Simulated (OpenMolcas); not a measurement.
# A workflow on O

Wanted: a series of 9 runs (ROHF/def2-SVP, CASSCF(6,4)/def2-SVP, CASPT2(6,4)/def2-SVP, CASPT2[IPEA 0](6,4)/def2-SVP, SC-NEVPT2(6,4)/def2-SVP, PC-NEVPT2(6,4)/def2-SVP, MC-PDFT[tPBE](6,4)/def2-SVP, MC-PDFT[ftPBE](6,4)/def2-SVP, and more) of O. 

The results are computed with OpenMolcas 26.06.

88 further runs of the same task are left out: 88 set aside as unsound or not needed.

## 1. The energy at ROHF/def2-SVP (run 1)

Input file step1.input:

```
* O Hartree-Fock
>>> EXPORT MOLCAS_PRINT=2

&GATEWAY
 BasLib=$CurrDir
 Coord
 1
 angstrom
 O        0.000000       0.000000       0.000000
 Basis=def2-SVP
 Group=NoSym

&SEWARD

&SCF
 UHF
 Spin=3
 PrOrbitals=0

&RASSCF
 FileOrb=$Project.UnaOrb
 Spin=3
 Nactel=2 0 0
 Inactive=3
 Ras2=2
 OutOrbitals=Canonical
 OrbListing=NoCore
```

The basis set def2-SVP is read from a file made from the Basis Set Exchange's data (not shown).

Command:

```sh
$ export MOLCAS_MEM=1860
$ pymolcas step1.input > step1.log
```

Standard output:

```text
--- Start Module: gateway ---
[...]
--- Stop Module: gateway /rc=_RC_ALL_IS_WELL_ ---
[...]
      Basis functions           14
[...]
--- Start Module: scf ---
[...]
       Convergence after  21 Iterations
[...]
::    Total SCF energy                                -74.7201009238
[...]
      Total spin, S                                     1.0017643417
[...]
--- Stop Module: scf /rc=_RC_ALL_IS_WELL_ ---
--- Start Module: rasscf ---
[...]
      Number of active orbitals                  2
[...]
      Spin quantum number                      1.0
[...]
      Active orbitals                            2
[...]
      Number of CSFs                             1
[...]
      Number of root(s) required                 1
[...]
      Convergence after  7 iterations
[...]
      printout of CI-coefficients larger than  0.05 for root  1
      energy=     -74.715069
      conf/sym  11     Coeff  Weight
             1  uu   1.00000 1.00000
      Natural orbitals and occupation numbers for root  1
      sym 1:   1.000000   1.000000
      ************************************************************************************************************************
      *                                                    Final results                                                     *
[...]
::    RASSCF root number  1 Total energy:    -74.71506897
[...]
      Total electronic charge=    8.000000
      Total            charge=   -0.000000
[...]
      Dipole Moment (debye):
      Origin of the operator (angstrom)=    0.0000    0.0000    0.0000
                   X= -1.0276E-13               Y= -5.6360E-16               Z= -7.4636E-15           Total=  1.0304E-13
      Quadrupole Moment (debye*angstrom):
[...]
--- Stop Module: rasscf /rc=_RC_ALL_IS_WELL_ ---
[...]
```

Wall time 1.6 s (1 thread of Intel Xeon 6975P-C (Granite Rapids), shared host); peak memory 0.37 GiB.

## 2. The O atom: the energy at CASSCF(6,4)/def2-SVP (run 2)

Input file step2.input:

```
&GATEWAY
  BasLib = $CurrDir
  Coord
  1
  angstrom
  O        0.000000       0.000000       0.000000
  Basis = def2-SVP
  Group = NoSym

&SEWARD

&RASSCF
  FileOrb = $CurrDir/step1.RasOrb
  Spin = 3
  Nactel = 6 0 0
  Inactive = 1
  Ras2 = 4
  OrbListing = NoCore
  OrbAppear = Compact
```

The basis set def2-SVP is read from a file made from the Basis Set Exchange's data (not shown).

Run the same way, it converges to -74.71507 Eh (log not shown).

Runs 3 to 5 aren't shown in full; the table further down has their settings and results.

## 3. The O atom: the energy at PC-NEVPT2(6,4)/def2-SVP (run 6)

Input file step6.input:

```
>>> EXPORT MOLCAS_PRINT=2
&gateway
baslib=$CurrDir
coord
1
angstrom
O        0.000000       0.000000       0.000000
basis=def2-SVP
group=NoSym
&seward
&rasscf
fileorb=$CurrDir/step2.RasOrb
spin=3
nactel=6 0 0
inactive=1
ras2=4
orblisting=NoCore
orbappear=Compact
&caspt2
pc-nevpt2
frozen=1
```

The basis set def2-SVP is read from a file made from the Basis Set Exchange's data (not shown).

Run the same way, it converges to -74.81281 Eh (log not shown).

Runs 7 to 8 aren't shown in full; the table further down has their settings and results.

## 4. The O atom: a single-point energy at MRCI(6,4)/def2-SVP (run 9)

Input file step9.input:

```
&GATEWAY
  BasLib
  $CurrDir
  Coord
  1
  angstrom
  O        0.000000       0.000000       0.000000
  Basis
  def2-SVP
  Group
  NoSym

&SEWARD

&RASSCF
  FileOrb
  $CurrDir/step2.RasOrb
  Spin
  3
  Nactel
  6 0 0
  Inactive
  1
  Ras2
  4
  OrbListing
  NoCore
  OrbAppear
  Compact

&MOTRA
  LumOrb
  Frozen
  1

&GUGA
  Electrons
  6
  Spin
  3
  Inactive
  0
  Active
  4
  CIAll
  1

&MRCI
  SDCI
```

The basis set def2-SVP is read from a file made from the Basis Set Exchange's data (not shown).

Run the same way, it converges to -74.83477 Eh (log not shown).

## 5. The series

```tsv
run	level	active rule	inactive	energy (Eh)	dipole moment (D) of the reference	wall time
1	ROHF/def2-SVP	–	–	-74.715069	0.00	1.6 s
2	CASSCF(6,4)/def2-SVP	full valence	1	-74.715069	0.00	1.1 s
3	CASPT2(6,4)/def2-SVP	full valence	1	-74.824947	0.00	1.3 s
4	CASPT2[IPEA 0](6,4)/def2-SVP	full valence	1	-74.828804	0.00	1.2 s
5	SC-NEVPT2(6,4)/def2-SVP	full valence	1	-74.812627	0.00	1.1 s
6	PC-NEVPT2(6,4)/def2-SVP	full valence	1	-74.812809	0.00	1.2 s
7	MC-PDFT[tPBE](6,4)/def2-SVP	full valence	1	-74.903914	0.00	1.3 s
8	MC-PDFT[ftPBE](6,4)/def2-SVP	full valence	1	-74.927988	0.00	1.2 s
9	MRCI(6,4)/def2-SVP	full valence	1	-74.834773	0.00	1.4 s
```

## 6. Results

```
                                     quantity         value
                  O atom, run 9: total energy  -74.83477 Eh
O atom, run 9: dipole moment (CASSCF density)        0.00 D
```

Below the ROHF energy at the same shape and in the same basis (def2-SVP): CASSCF(6,4) +0.0 mEh; CASPT2(6,4) -109.9 mEh; CASPT2[IPEA 0](6,4) -113.7 mEh; SC-NEVPT2(6,4) -97.6 mEh; PC-NEVPT2(6,4) -97.7 mEh; MRCI(6,4) -119.7 mEh. Active-space methods hold only the correlation inside their space unless a perturbation or CI step follows. All runs together took 11 s, the longest 1.6 s.
